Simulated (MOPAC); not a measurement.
# C2H7NSi (SMILES C=C[SiH2]N) at PM7

What is the vertical ionisation energy of C2H7NSi at PM7? 

The calculation is run with MOPAC 23.2.5.

6 further runs of the same task are left out: 6 set aside as unsound or not needed.

### Step 1. The structure to begin with

C2H7NSi has 11 atoms, charge 0, and is taken as a singlet. SMILES: `C=C[SiH2]N`. The shape was relaxed beforehand at PM7. This is one conformer, not always the lowest.

Bond lengths: C1–C2 1.333 Å, C2–Si3 1.836 Å, Si3–N4 1.777 Å, C1–H5 1.085 Å, C1–H6 1.082 Å, C2–H7 1.103 Å, Si3–H8 1.458 Å, Si3–H9 1.458 Å, N4–H10 1.012 Å, N4–H11 1.012 Å. Some angles: C1–C2–Si3 125.0°, C2–Si3–N4 116.2°, C1–C2–H7 119.7°, Si3–C2–H7 115.3°, C2–C1–H5 122.6°, C2–C1–H6 126.6°, C2–Si3–H8 107.0°, C2–Si3–H9 107.0°, N4–Si3–H8 108.0°, N4–Si3–H9 108.0°.

### Step 2. Vibrational wavenumbers at PM7

input.mop

```
PM7 FORCE THERMO CHARGE=0 AUX(PRECISION=9) THREADS=1
frequencies of C2H7NSi

C     -0.670552 1     1.348421 1    -0.946491 1
C      0.093017 1     1.193067 1     0.134552 1
Si     0.601706 1    -0.424013 1     0.839745 1
N      0.012799 1    -1.870257 1    -0.008098 1
H     -0.948509 1     2.324880 1    -1.330552 1
H     -1.094868 1     0.561147 1    -1.556311 1
H      0.466328 1     2.080733 1     0.672925 1
H      0.101212 1    -0.468160 1     2.208080 1
H      2.058981 1    -0.455082 1     0.826274 1
H      0.372279 1    -2.071838 1    -0.932181 1
H     -0.976358 1    -2.081263 1     0.020731 1
```

The run is started by

```sh
$ mopac input.mop
```

input.out:

```text
MOPAC v23.2.5
PM7 CALCULATION RESULTS
[...]
           Empirical Formula: C2 H7 N Si  =    11 atoms
      MOLECULAR POINT GROUP   :   Cs
[...]
 DIPOLE           X         Y         Z       TOTAL
 POINT-CHG.     0.177    -0.863    -0.000     0.881
 HYBRID        -1.688     0.109    -0.001     1.692
 SUM           -1.511    -0.754    -0.001     1.689
          GRADIENT NORM =   0.07937
[...]
          ZERO POINT ENERGY      49.950 KCAL/MOL
[...]
 FREQUENCY            78.52         C  1 -- C  2         +21.9% (475.5%)      0.0%
[...]
 FREQUENCY           166.09         C  1 -- Si 3         +24.0% (317.1%)      7.5%
[...]
 FREQUENCY          2715.93         C  2 -- H  7         +57.3% ( 76.9%)     99.8%
[...]
 FREQUENCY          2750.08         N  4 -- H 10         +49.6% ( 72.1%)     97.8%
[...]
 FREQUENCY          2776.03         C  1 -- H  6         +50.4% ( 71.0%)     95.4%
[...]
 FREQUENCY          2799.08         N  4 -- H 11         +49.6% ( 69.1%)     97.9%
[...]
   TEMP. (K)   PARTITION FUNCTION   H.O.F.    ENTHALPY  HEAT CAPACITY ENTROPY
                                   KCAL/MOL   CAL/MOLE    CAL/K/MOL  CAL/K/MOL
 298.00  VIB.     0.1601D+02                  2176.6295    15.9414    12.8148
         ROT.     0.7820D+05                   888.2803     2.9808    25.3706
         INT.     0.1252D+07                  3064.9098    18.9222    38.1854
         TRA.     0.6051D+27                  1480.4672     4.9680    38.7846
         TOT.                       -3.514    4545.3770    23.8902    76.9700
 200.00  VIB.     0.4992D+01                   904.4037     9.9741     7.7172
         ROT.     0.4299D+05                   596.1613     2.9808    24.1819
[...]
           FORCE CONSTANT IN CARTESIAN COORDINATES (Millidynes/A)
    ATOM   CHEMICAL       X               Y               Z
   NUMBER   SYMBOL  FORCE CONSTANT  FORCE CONSTANT  FORCE CONSTANT
      1       C       15.508438        6.241540        2.238940
      2       C       15.032557        5.505552        1.928968
      3      Si        4.935523        5.399844        5.269956
      4       N        3.965076        4.081715        6.002736
      5       H        1.906391        3.055732        0.367337
      6       H        2.134006        2.844710        0.371918
      7       H        1.726058        3.170993        0.378160
      8       H        1.165048        0.346621        2.144910
      9       H        1.164118        0.346507        2.145955
     10       H        1.375510        0.807239        3.183535
[...]
 * JOB ENDED NORMALLY *
[...]
```

Wall time 0.2 s (1 thread of Arm Neoverse V2, shared host).

### Step 3. The doublet cation: a single-point energy at PM7

c2h7nsi.mop

```
PM7 DOUBLET 1SCF DISP CHARGE=1 AUX(PRECISION=9) THREADS=1
energy of C2H7NSi

C     -0.670552 1     1.348421 1    -0.946491 1
C      0.093017 1     1.193067 1     0.134552 1
Si     0.601706 1    -0.424013 1     0.839745 1
N      0.012799 1    -1.870257 1    -0.008098 1
H     -0.948509 1     2.324880 1    -1.330552 1
H     -1.094868 1     0.561147 1    -1.556311 1
H      0.466328 1     2.080733 1     0.672925 1
H      0.101212 1    -0.468160 1     2.208080 1
H      2.058981 1    -0.455082 1     0.826274 1
H      0.372279 1    -2.071838 1    -0.932181 1
H     -0.976358 1    -2.081263 1     0.020731 1
```

The run is started by

```sh
$ mopac c2h7nsi.mop
```

c2h7nsi.out (excerpt; [...] marks lines left out):

```text
MOPAC v23.2.5
PM7 CALCULATION RESULTS
[...]
           Empirical Formula: C2 H7 N Si  =    11 atoms
      MOLECULAR POINT GROUP   :   Cs
[...]
     SCF FIELD WAS ACHIEVED
[...]
                              SUM =        206.89416 KCAL/MOL = FINAL HEAT OF FORMATION
          TOTAL ENERGY            =       -618.78553 EV
          ELECTRONIC ENERGY       =      -2030.06202 EV
          CORE-CORE REPULSION     =       1411.27649 EV
          COSMO AREA              =        122.03 SQUARE ANGSTROMS
          COSMO VOLUME            =        112.11 CUBIC ANGSTROMS
          IONIZATION POTENTIAL    =         15.451149 EV
          ALPHA SOMO LUMO (EV)    =        -15.485 -5.035
          BETA  SOMO LUMO (EV)    =        -15.451 -8.678
          NO. OF ALPHA ELECTRONS  =         12
          NO. OF BETA  ELECTRONS  =         11
          MOLECULAR WEIGHT        =         73.1695         POINT GROUP:  Cs
[...]
                             CARTESIAN COORDINATES
   1    C       -0.670552000     1.348421000    -0.946491000
[...]
              NET ATOMIC CHARGES AND DIPOLE CONTRIBUTIONS
  ATOM NO.   TYPE          CHARGE      No. of ELECS.   s-Pop       p-Pop       d-Pop
    1          C          -0.183701        4.1837     1.10247     3.08123
    2          C          -0.295375        4.2954     1.10051     3.19486
    3         Si           0.216696        3.7833     0.88596     2.71085     0.18650
    4          N          -0.120633        5.1206     1.54880     3.57183
    5          H           0.187533        0.8125     0.81247
    6          H           0.140677        0.8593     0.85932
    7          H           0.222730        0.7773     0.77727
    8          H           0.114165        0.8858     0.88584
    9          H           0.114197        0.8858     0.88580
   10          H           0.301850        0.6982     0.69815
   11          H           0.301862        0.6981     0.69814
 DIPOLE           X         Y         Z       TOTAL
 POINT-CHG.    -0.372    -3.564    -0.559     3.627
 HYBRID        -0.787    -0.650    -1.121     1.515
 SUM           -1.159    -4.213    -1.680     4.682
[...]
                    (S**2)  =    0.762841
[...]
 * JOB ENDED NORMALLY *
[...]
```

It took 0.04 s on 1 thread of Arm Neoverse V2, shared host.

### Step 4. What came out

At PM7:

```
                                          quantity           value
                     run 2, PM7: heat of formation   -3.5 kcal/mol
            run 2, PM7: lowest harmonic wavenumber         79 cm⁻¹
           run 2, PM7: highest harmonic wavenumber       2799 cm⁻¹
                     run 2, PM7: zero-point energy    209.0 kJ/mol
                      doublet cation: total energy    -22.73995 Eh
        doublet cation: HOMO energy (over α and β)       -15.45 eV
        doublet cation: LUMO energy (over α and β)        -8.68 eV
                 doublet cation: dispersion energy    -1.89 kJ/mol
                 doublet cation: heat of formation  206.9 kcal/mol
                              doublet cation: ⟨S²⟩           0.763
vertical ionisation energy (to the doublet cation)        9.124 eV
```

Removing an electron at fixed nuclei costs 9.12 eV (210 kcal/mol). All 27 modes (run 2, PM7) are real, so the shape is a minimum at this level.
